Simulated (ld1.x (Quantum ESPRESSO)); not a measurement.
# Bismuth: generating and testing an ultrasoft potential

Aim: build the potential from the settings below, then test how well it stands in for the atom: other configurations, scattering, ghost states and the plane-wave cutoff that it needs.

The numbers are computed with ld1.x (Quantum ESPRESSO) 7.5 (LDA (PW92), scalar-relativistic, spin-unpolarised reference atom).

### Step 1. Settings

The settings as typed:

```
element                 : bismuth (Bi, Z = 83)
type                    : ultrasoft
frozen core             : [Xe] 4f14 5d10
valence charge          : 5
reference configuration : 6s1.5 6p3.5
partial waves           : 6s (bound): rcut 1.65, rcutus 2.25 bohr; 6s channel at 3.15 Ry: rcut 1.65, rcutus 2.25 bohr; 6p (bound): rcut 2.10, rcutus 2.30 bohr; 6p channel at 0.25 Ry: rcut 2.10, rcutus 2.30 bohr
local potential         : all-electron potential smoothed inside 2.10 bohr (lloc = -1)
core correction         : not asked for
augmentation charge     : PSQ, inside the norm-conserving radii
```

An earlier all-electron run gives the scale for the radii.

All-electron outer shells of the reference configuration (LDA (PW92), scalar-relativistic, ld1.x):

```json
{"shell": "5p", "level (eV)": "-96.83", "outermost node (bohr)": "0.48", "outermost maximum (bohr)": "0.86"}
{"shell": "5d", "level (eV)": "-28.01", "outermost node (bohr)": "0.51", "outermost maximum (bohr)": "1.03"}
{"shell": "6s", "level (eV)": "-15.29", "outermost node (bohr)": "0.98", "outermost maximum (bohr)": "1.86"}
{"shell": "6p", "level (eV)": "-5.10", "outermost node (bohr)": "1.14", "outermost maximum (bohr)": "2.41"}
```

### Step 2. The generation run

The input, Bi.in:

```
 &input
   title='Bi', zed=83., rel=1, dft='PW', iswitch=3,
   config='[Xe] 4f14 5d10 6s1.5 6p3.5',
   nld=2, rlderiv=2.50, eminld=-3.0, emaxld=5.0, deld=0.02
 /
 &inputp
   pseudotype=3, tm=.true., lloc=-1, rcloc=2.10,
   nlcc=.false.,
   which_augfun='PSQ', rmatch_augfun_nc=.true.,
   file_pseudopw='Bi.UPF', file_wfcaegen='ae.wfc', file_wfcncgen='nc.wfc', file_beta='beta', file_chi='chi', file_wfcusgen='us.wfc'
 /
4
6S  1  0   1.50   0.00  1.65  2.25  0.0
6S  1  0   0.00   3.15  1.65  2.25  0.0
6P  2  1   3.50   0.00  2.10  2.30  0.0
6P  2  1   0.00   0.25  2.10  2.30  0.0
 &test
   configts(1)='6s1.5 6p3.5'
 /
```

Command:

```console
$ ld1.x < Bi.in > Bi.out
```

The output, Bi.out (without the banner and most projector matrices):

```text
     Program LD1 v.7.5
     --------------------------- All-electron run ----------------------------

     Bi
     scalar relativistic calculation

     atomic number is 83.00
     dft =PW   lsd =0 sic =0 latt =0  beta=0.20 tr2=1.0E-14
     Exchange-correlation= PW
                           (   1   4   0   0   0   0   0)
     mesh =1283 r(mesh) = 100.09897 a.u. xmin = -7.00 dx = 0.01250
     1 Ry =  13.60569312 eV, c = 137.03599908

     n l     nl                  e(Ry)          e(Ha)          e(eV)
     1 0     1S 1( 2.00)     -6660.3696     -3330.1848    -90618.9450
     2 0     2S 1( 2.00)     -1196.8280      -598.4140    -16283.6748
     2 1     2P 1( 6.00)     -1023.9769      -511.9885    -13931.9159
     3 0     3S 1( 2.00)      -288.9233      -144.4617     -3931.0021
     3 1     3P 1( 6.00)      -239.5598      -119.7799     -3259.3773
     4 0     4S 1( 2.00)       -66.3089       -33.1544      -902.1785
     4 1     4P 1( 6.00)       -50.1348       -25.0674      -682.1185
     3 2     3D 1(10.00)      -189.9621       -94.9810     -2584.5655
     5 0     5S 1( 2.00)       -11.6797        -5.8399      -158.9110
     5 1     5P 1( 6.00)        -7.1172        -3.5586       -96.8349
     4 2     4D 1(10.00)       -31.6624       -15.8312      -430.7893
     4 3     4F 1(14.00)       -11.3070        -5.6535      -153.8397
     5 2     5D 1(10.00)        -2.0585        -1.0292       -28.0069
     6 0     6S 1( 1.50)        -1.1236        -0.5618       -15.2877
     6 1     6P 1( 3.50)        -0.3751        -0.1875        -5.1032

     final scf error:  5.5E-15 reached in  30 iterations

     Etot =  -43038.247017 Ry,  -21519.123508 Ha, -585565.181459 eV

     Ekin =   48824.161616 Ry,   24412.080808 Ha,  664286.559942 eV
     Encl = -107614.486815 Ry,  -53807.243407 Ha,-1464169.683192 eV
     Eh   =   16518.275139 Ry,    8259.137569 Ha,  224742.582457 eV
     Exc  =    -766.196957 Ry,    -383.098478 Ha,  -10424.640666 eV

     normalization and overlap integrals

     s(1S/1S) =  1.000000  <r> =   0.0158  <r2> =    0.0003  r(max) =   0.0096
     s(2S/2S) =  1.000000  <r> =   0.0665  <r2> =    0.0052  r(max) =   0.0561
     s(2P/2P) =  1.000000  <r> =   0.0606  <r2> =    0.0045  r(max) =   0.0471
     s(3S/3S) =  1.000000  <r> =   0.1717  <r2> =    0.0337  r(max) =   0.1582
     s(3P/3P) =  1.000000  <r> =   0.1738  <r2> =    0.0350  r(max) =   0.1582
     s(4S/4S) =  1.000000  <r> =   0.3773  <r2> =    0.1606  r(max) =   0.3565
     s(4P/4P) =  1.000000  <r> =   0.4029  <r2> =    0.1844  r(max) =   0.3748
     s(3D/3D) =  1.000000  <r> =   0.1575  <r2> =    0.0290  r(max) =   0.1295
     s(5S/5S) =  1.000000  <r> =   0.8299  <r2> =    0.7715  r(max) =   0.7739
     s(5P/5P) =  1.000000  <r> =   0.9473  <r2> =    1.0117  r(max) =   0.8553
     s(4D/4D) =  1.000000  <r> =   0.4227  <r2> =    0.2062  r(max) =   0.3795
     s(4F/4F) =  1.000000  <r> =   0.4411  <r2> =    0.2322  r(max) =   0.3434
     s(5D/5D) =  1.000000  <r> =   1.2332  <r2> =    1.7613  r(max) =   1.0316
     s(6S/6S) =  1.000000  <r> =   2.1514  <r2> =    5.2385  r(max) =   1.8564
     s(6P/6P) =  1.000000  <r> =   2.9919  <r2> =   10.3512  r(max) =   2.4137

     ------------------------ End of All-electron run ------------------------

     --------------------- Generating US pseudopotential ---------------------

      Generating local potential from pseudized AE potential:
      Matching radius rcloc =   2.1000

      Local pseudo, rcloc= 2.077 Estimated cut-off energy=     5.81 Ry
      Wfc-us  6S rcutus= 2.239  Estimated cut-off energy=     9.57 Ry
      Wfc-us  6S rcutus= 2.239  Estimated cut-off energy=    19.67 Ry
      Wfc-us  6P rcutus= 2.296  Estimated cut-off energy=    14.02 Ry
      Wfc-us  6P rcutus= 2.296  Estimated cut-off energy=    14.94 Ry

     Q pseudized with Bessel functions
     Expected ecutrho=      77.7057 due to l1=  0   l2=  1

     ------------------- End of pseudopotential generation -------------------

     [... the all-electron block is printed once more ...]


     Computing logarithmic derivative in   2.49036
     Computing logarithmic derivative in   2.49036
     Computing the partial wave expansion
     R is outside the sphere for l=    0 j= 0.00
     R is outside the sphere for l=    0 j= 0.00
     R is outside the sphere for l=    1 j= 0.00
     R is outside the sphere for l=    1 j= 0.00

     ---------------------- Testing the pseudopotential ----------------------

     Bi
     scalar relativistic calculation

     atomic number is 83.00   valence charge is  5.00
     dft =PW   lsd =0 sic =0 latt =0  beta=0.20 tr2=1.0E-14
     mesh =1283 r(mesh) = 100.09897 xmin = -7.00 dx = 0.01250

     n l     nl             e AE (Ry)        e PS (Ry)    De AE-PS (Ry)
     1 0     6S   1( 1.50)       -1.12362       -1.12363        0.00000
     2 1     6P   1( 3.50)       -0.37508       -0.37508        0.00000

     eps = 7.2E-16  iter =  3

     Etot =  -43038.247017 Ry,  -21519.123508 Ha, -585565.181459 eV
     Etotps =   -10.566541 Ry,      -5.283270 Ha,    -143.765108 eV

     Ekin =       3.581907 Ry,       1.790953 Ha,      48.734324 eV
     Encl =     -23.254707 Ry,     -11.627354 Ha,    -316.396411 eV
     Ehrt =       8.294473 Ry,       4.147236 Ha,     112.852048 eV
     Ecxc =      -2.395521 Ry,      -1.197761 Ha,     -32.592729 eV
     Epseu=       3.207309 Ry,       1.603654 Ha,      43.637660 eV

     ---------------------- End of pseudopotential test ----------------------
```

It took 1.8 s on 1 thread of Neoverse-V2, shared host. This counts the later configuration tests of the new file too.

All-electron and pseudo partial waves u(r) = r·R(r), from the program's wave files:

```csv
r (bohr),6s AE,6s PS,6p AE,6p PS
0.115,-0.1799,0.0984,-0.1265,0.0039
0.230,0.1570,0.1952,0.0897,0.0156
0.345,0.2172,0.2888,0.1756,0.0346
0.460,-0.0946,0.3778,0.0058,0.0605
0.575,-0.3459,0.4608,-0.1836,0.0925
0.690,-0.4027,0.5367,-0.2837,0.1297
0.805,-0.3014,0.6046,-0.2866,0.1712
0.920,-0.1155,0.6639,-0.2193,0.2160
1.035,0.0951,0.7140,-0.1129,0.2628
1.150,0.2936,0.7548,0.0087,0.3106
1.265,0.4616,0.7862,0.1301,0.3584
1.380,0.5928,0.8085,0.2422,0.4051
1.495,0.6875,0.8219,0.3404,0.4498
1.610,0.7496,0.8270,0.4232,0.4915
1.725,0.7841,0.8242,0.4907,0.5296
1.840,0.7962,0.8140,0.5438,0.5632
1.955,0.7910,0.7970,0.5838,0.5918
2.070,0.7725,0.7737,0.6125,0.6147
2.185,0.7445,0.7446,0.6313,0.6316
2.300,0.7099,0.7099,0.6418,0.6418
2.415,0.6709,0.6709,0.6452,0.6452
2.530,0.6295,0.6295,0.6429,0.6429
2.645,0.5871,0.5871,0.6358,0.6358
2.760,0.5448,0.5448,0.6249,0.6249
2.875,0.5032,0.5032,0.6110,0.6110
2.990,0.4631,0.4631,0.5947,0.5947
```

### Step 3. Transferability test

The input, Bi.test.in:

```
 &input
   title='Bi', zed=83., rel=1, dft='PW', iswitch=2,
   config='[Xe] 4f14 5d10 6s1.5 6p3.5'
 /
 &test
   file_pseudo='Bi.UPF', nconf=10,
   configts(1)='6s1.5 6p3.5',
   configts(2)='6s2 6p3',
   configts(3)='6s2 6p2',
   configts(4)='6s2 6p1',
   configts(5)='6s1 6p4',
   configts(6)='6s2 6p3.3',
   configts(7)='6s0 6p5',
   configts(8)='6s2 6p2.5',
   configts(9)='6s1.5 6p3.5', lsdts(9)=1,
   configts(10)='6s2 6p3', lsdts(10)=1
 /
```

Command:

```console
$ ld1.x < Bi.test.in > Bi.test.out
```

Bi.test.out, the pseudopotential blocks:

```text
     ---------------------- Testing the pseudopotential ----------------------

     Bi
     scalar relativistic calculation

     atomic number is 83.00   valence charge is  5.00
     dft =PW   lsd =0 sic =0 latt =0  beta=0.20 tr2=1.0E-14
     mesh =1283 r(mesh) = 100.09897 xmin = -7.00 dx = 0.01250

     n l     nl             e AE (Ry)        e PS (Ry)    De AE-PS (Ry)
     1 0     6S   1( 1.50)       -1.12362       -1.12363        0.00000
     2 1     6P   1( 3.50)       -0.37508       -0.37508        0.00000

     eps = 7.2E-16  iter =  3

     Etot =  -43038.247017 Ry,  -21519.123508 Ha, -585565.181458 eV
     Etotps =   -10.566541 Ry,      -5.283270 Ha,    -143.765108 eV

     Ekin =       3.581907 Ry,       1.790953 Ha,      48.734324 eV
     Encl =     -23.254707 Ry,     -11.627354 Ha,    -316.396411 eV
     Ehrt =       8.294473 Ry,       4.147236 Ha,     112.852048 eV
     Ecxc =      -2.395521 Ry,      -1.197761 Ha,     -32.592729 eV
     Epseu=       3.207309 Ry,       1.603654 Ha,      43.637660 eV

     ---------------------- End of pseudopotential test ----------------------

     ---------------------- Testing the pseudopotential ----------------------

     Bi
     [...]
     n l     nl             e AE (Ry)        e PS (Ry)    De AE-PS (Ry)
     1 0     6S   1( 2.00)       -1.08471       -1.08651        0.00180
     2 1     6P   1( 3.00)       -0.35049       -0.34954       -0.00094

     eps = 8.0E-15  iter = 10

     Etot =  -43038.617659 Ry,  -21519.308829 Ha, -585570.224303 eV
     Etotps =   -10.937979 Ry,      -5.468989 Ha,    -148.818784 eV
     dEtot_ae =      -0.370642 Ry
     dEtot_ps =      -0.371438 Ry,   Delta E=       0.000796 Ry

     [...]
     ---------------------- End of pseudopotential test ----------------------

     ---------------------- Testing the pseudopotential ----------------------

     Bi
     [...]
     n l     nl             e AE (Ry)        e PS (Ry)    De AE-PS (Ry)
     1 0     6S   1( 2.00)       -1.65013       -1.65345        0.00331
     2 1     6P   1( 2.00)       -0.86086       -0.85877       -0.00208

     eps = 5.3E-15  iter = 11

     Etot =  -43038.018809 Ry,  -21519.009405 Ha, -585562.076538 eV
     Etotps =   -10.340325 Ry,      -5.170163 Ha,    -140.687293 eV
     dEtot_ae =       0.228207 Ry
     dEtot_ps =       0.226215 Ry,   Delta E=       0.001992 Ry

     [...]
     ---------------------- End of pseudopotential test ----------------------

     ---------------------- Testing the pseudopotential ----------------------

     Bi
     [...]
     n l     nl             e AE (Ry)        e PS (Ry)    De AE-PS (Ry)
     1 0     6S   1( 2.00)       -2.28721       -2.29213        0.00492
     2 1     6P   1( 1.00)       -1.43640       -1.43199       -0.00441

     eps = 4.2E-15  iter = 13

     Etot =  -43036.875206 Ry,  -21518.437603 Ha, -585546.517025 eV
     Etotps =    -9.199228 Ry,      -4.599614 Ha,    -125.161871 eV
     dEtot_ae =       1.371811 Ry
     dEtot_ps =       1.367313 Ry,   Delta E=       0.004498 Ry

     [...]
     ---------------------- End of pseudopotential test ----------------------

     ---------------------- Testing the pseudopotential ----------------------

     Bi
     [...]
     n l     nl             e AE (Ry)        e PS (Ry)    De AE-PS (Ry)
     1 0     6S   1( 1.00)       -1.16093       -1.15822       -0.00271
     2 1     6P   1( 4.00)       -0.39865       -0.39950        0.00085

     eps = 4.6E-15  iter = 10

     Etot =  -43037.869335 Ry,  -21518.934667 Ha, -585560.042837 eV
     Etotps =   -10.189658 Ry,      -5.094829 Ha,    -138.637362 eV
     dEtot_ae =       0.377682 Ry
     dEtot_ps =       0.376882 Ry,   Delta E=       0.000799 Ry

     [...]
     ---------------------- End of pseudopotential test ----------------------

     ---------------------- Testing the pseudopotential ----------------------

     Bi
     [...]
     n l     nl             e AE (Ry)        e PS (Ry)    De AE-PS (Ry)
     1 0     6S   1( 2.00)       -0.93454       -0.93609        0.00155
     2 1     6P   1( 3.30)       -0.21480       -0.21414       -0.00066

     eps = 5.4E-15  iter = 11

     Etot =  -43038.702175 Ry,  -21519.351087 Ha, -585571.374200 eV
     Etotps =   -11.022288 Ry,      -5.511144 Ha,    -149.965867 eV
     dEtot_ae =      -0.455158 Ry
     dEtot_ps =      -0.455747 Ry,   Delta E=       0.000589 Ry

     [...]
     ---------------------- End of pseudopotential test ----------------------

     ---------------------- Testing the pseudopotential ----------------------

     Bi
     [...]
     n l     nl             e AE (Ry)        e PS (Ry)    De AE-PS (Ry)
     1 0     6S   1( 0.00)       -1.23152       -1.21915       -0.01237  !
     2 1     6P   1( 5.00)       -0.44326       -0.44551        0.00225

     eps = 8.4E-15  iter = 21

     Etot =  -43037.094026 Ry,  -21518.547013 Ha, -585549.494217 eV
     Etotps =    -9.422730 Ry,      -4.711365 Ha,    -128.202774 eV
     dEtot_ae =       1.152991 Ry
     dEtot_ps =       1.143811 Ry,   Delta E=       0.009180 Ry

     [...]
     ---------------------- End of pseudopotential test ----------------------

     ---------------------- Testing the pseudopotential ----------------------

     Bi
     [...]
     n l     nl             e AE (Ry)        e PS (Ry)    De AE-PS (Ry)
     1 0     6S   1( 2.00)       -1.35660       -1.35904        0.00244
     2 1     6P   1( 2.50)       -0.59588       -0.59442       -0.00146

     eps = 2.5E-16  iter = 11

     Etot =  -43038.382090 Ry,  -21519.191045 Ha, -585567.019223 eV
     Etotps =   -10.702895 Ry,      -5.351448 Ha,    -145.620306 eV
     dEtot_ae =      -0.135073 Ry
     dEtot_ps =      -0.136355 Ry,   Delta E=       0.001281 Ry

     [...]
     ---------------------- End of pseudopotential test ----------------------

     ---------------------- Testing the pseudopotential ----------------------

     Bi
     [...]
     n l     nl             e AE (Ry)        e PS (Ry)    De AE-PS (Ry)
     1 0     6S   1( 1.00)       -1.16056       -1.18107        0.02052  !
     2 1     6P   1( 3.00)       -0.41366       -0.42193        0.00827  !
     1 0     6S   2( 0.50)       -1.05514       -1.00639       -0.04875  !
     2 1     6P   2( 0.50)       -0.30727       -0.28399       -0.02329  !

     eps = 4.1E-15  iter = 21

     Etot =  -43038.325586 Ry,  -21519.162793 Ha, -585566.250453 eV
     Etotps =   -10.673323 Ry,      -5.336661 Ha,    -145.217953 eV
     dEtot_ae =      -0.078570 Ry
     dEtot_ps =      -0.106782 Ry,   Delta E=       0.028212 Ry

     [...]
     ---------------------- End of pseudopotential test ----------------------

     ---------------------- Testing the pseudopotential ----------------------

     Bi
     [...]
     n l     nl             e AE (Ry)        e PS (Ry)    De AE-PS (Ry)
     1 0     6S   1( 1.00)       -1.11538       -1.12890        0.01352  !
     2 1     6P   1( 3.00)       -0.38699       -0.39064        0.00365
     1 0     6S   2( 1.00)       -1.01872       -0.98574       -0.03298  !
     2 1     6P   2( 0.00)       -0.27831       -0.25778       -0.02053  !

     eps = 4.8E-15  iter = 19

     Etot =  -43038.697543 Ry,  -21519.348771 Ha, -585571.311178 eV
     Etotps =   -11.036013 Ry,      -5.518007 Ha,    -150.152607 eV
     dEtot_ae =      -0.450526 Ry
     dEtot_ps =      -0.469472 Ry,   Delta E=       0.018946 Ry

     [...]
     ---------------------- End of pseudopotential test ----------------------
```

Energies count from the reference configuration 6s1.5 6p3.5; the error is all-electron less pseudo. Spin-polarised rows fill open shells by Hund's rule and count from the unpolarised reference.

```csv
valence configuration,charge,ΔE all-electron (eV),error AE − PS (meV)
6s2 6p3,0,-5.043,+11
6s2 6p2,+1,3.105,+27
6s2 6p1,+2,18.664,+61
6s1 6p4,0,5.139,+11
6s2 6p3.3,-0.3,-6.193,+8.0
6s0 6p5,0,15.687,+125
6s2 6p2.5,+0.5,-1.838,+17
6s1.5 6p3.5 (spin-polarised),0,-1.069,+384
6s2 6p3 (spin-polarised),0,-6.130,+258
```

### Step 4. Logarithmic derivatives

Taken from the files of the generation run. The phase is arctan(r·u′/u) with u = r·R, unwrapped, with energies in Ry. A pole is an energy at which the radial function vanishes at the test radius. The pseudo phase is shifted by a multiple of π to meet the all-electron one at the reference energy. Levels narrower than the energy grid can be missing from the poles. The last column is the largest difference on the grid between −1 and +1 Ry.

| channel | radius (bohr) | reference (Ry) | poles AE | poles PS | window around the reference with phases within 0.05 rad (Ry) | largest difference near zero (rad) |
| --- | --- | --- | --- | --- | --- | --- |
| s | 2.49 | -1.12 | 0.33 | 0.33 | the whole range | 0.000 |
| p | 2.49 | -0.38 | 2.26 | 2.23 | below 3.9 | 0.000 |

Phases (rad) along the scan:

| E (Ry) | s AE | s PS | p AE | p PS |
| --- | --- | --- | --- | --- |
| -3.00 | 1.206 | 1.206 | 1.286 | 1.285 |
| -2.52 | 1.103 | 1.102 | 1.245 | 1.245 |
| -2.04 | 0.864 | 0.863 | 1.185 | 1.184 |
| -1.56 | 0.081 | 0.081 | 1.083 | 1.083 |
| -1.08 | -1.004 | -1.004 | 0.878 | 0.878 |
| -0.60 | -1.358 | -1.359 | 0.362 | 0.362 |
| -0.12 | -1.498 | -1.498 | -0.601 | -0.601 |
| 0.36 | -1.575 | -1.575 | -1.137 | -1.137 |
| 0.84 | -1.629 | -1.629 | -1.350 | -1.350 |
| 1.32 | -1.674 | -1.675 | -1.458 | -1.458 |
| 1.80 | -1.718 | -1.718 | -1.524 | -1.526 |
| 2.28 | -1.766 | -1.767 | -1.573 | -1.575 |
| 2.76 | -1.827 | -1.828 | -1.612 | -1.617 |
| 3.24 | -1.915 | -1.915 | -1.647 | -1.660 |
| 3.72 | -2.065 | -2.064 | -1.682 | -1.713 |
| 4.20 | -2.380 | -2.376 | -1.721 | -1.826 |
| 4.68 | -3.105 | -3.096 | -1.768 | -3.618 |

### Step 5. Cutoff and ghost test in a Bessel basis

A separate test, outside the generator: the pseudo-atom's Hamiltonian at the reference potential is diagonalised in spherical Bessel functions j_l(qr) that vanish at 20 bohr, with q² up to the cutoff.

All-electron valence levels (Ry): 6s -1.1236, 6p -0.3751. The lowest levels of each channel (Ry) by cutoff; the last column sums, over occupied levels, occupation times the distance from the level at 400 Ry. A positive value at high cutoff is not a bound level.

| cutoff (Ry) | s #1 | p #1 | d #1 | f #1 | Σ f·Δε (mRy) |
| --- | --- | --- | --- | --- | --- |
| 6 | -1.1238 | -0.3752 | -0.0409 | 0.1099 | 1.8 |
| 8 | -1.1239 | -0.3752 | -0.1152 | 0.1099 | 1.4 |
| 10 | -1.1239 | -0.3754 | -0.1605 | 0.1099 | 0.9 |
| 12 | -1.1239 | -0.3754 | -0.1958 | 0.1099 | 0.7 |
| 15 | -1.1240 | -0.3754 | -0.2199 | 0.1099 | 0.6 |
| 400 | -1.1241 | -0.3755 | -0.2501 | 0.1099 | 0.0 |

The sum stays within 10 mRy from 6 Ry or less and within 1 mRy from 10 Ry. The sum leaves out empty levels, which can need more. Ghost test: ghost state, bound below the all-electron valence or empty levels of the same l: d at -3.4 eV.

### Step 6. Summary of results

| quantity | value |
| --- | --- |
| cutoffs for 10 and 1 mRy, occupied levels | 6 Ry or less and 10 Ry |
| bound ghosts | d at -3.40 eV |
| largest test error (AE − PS), unpolarised tests | +125 meV, for 6s0 6p5 |
| largest phase difference near zero energy, channels read | 0.000 rad |
| lowest eigenvalue of the overlap (Bessel basis) | 0.491 (p) |
| density cutoff estimated by the generator | 78 Ry |

It has a bound ghost (d), a state that the atom doesn't have, and that rules the file out. By total energies transferability is poor: the largest error is 125 meV on 15.7 eV, for 6s0 6p5. The spin-polarised tests miss by far more, up to 384 meV (6s1.5 6p3.5). The potential is soft on the atom at that tolerance: the looser tolerance needs 6 Ry or less. Near zero energy the phases of the channels with partial waves agree within 0.001 rad. These are tests on the free atom; a crystal test is still owed.
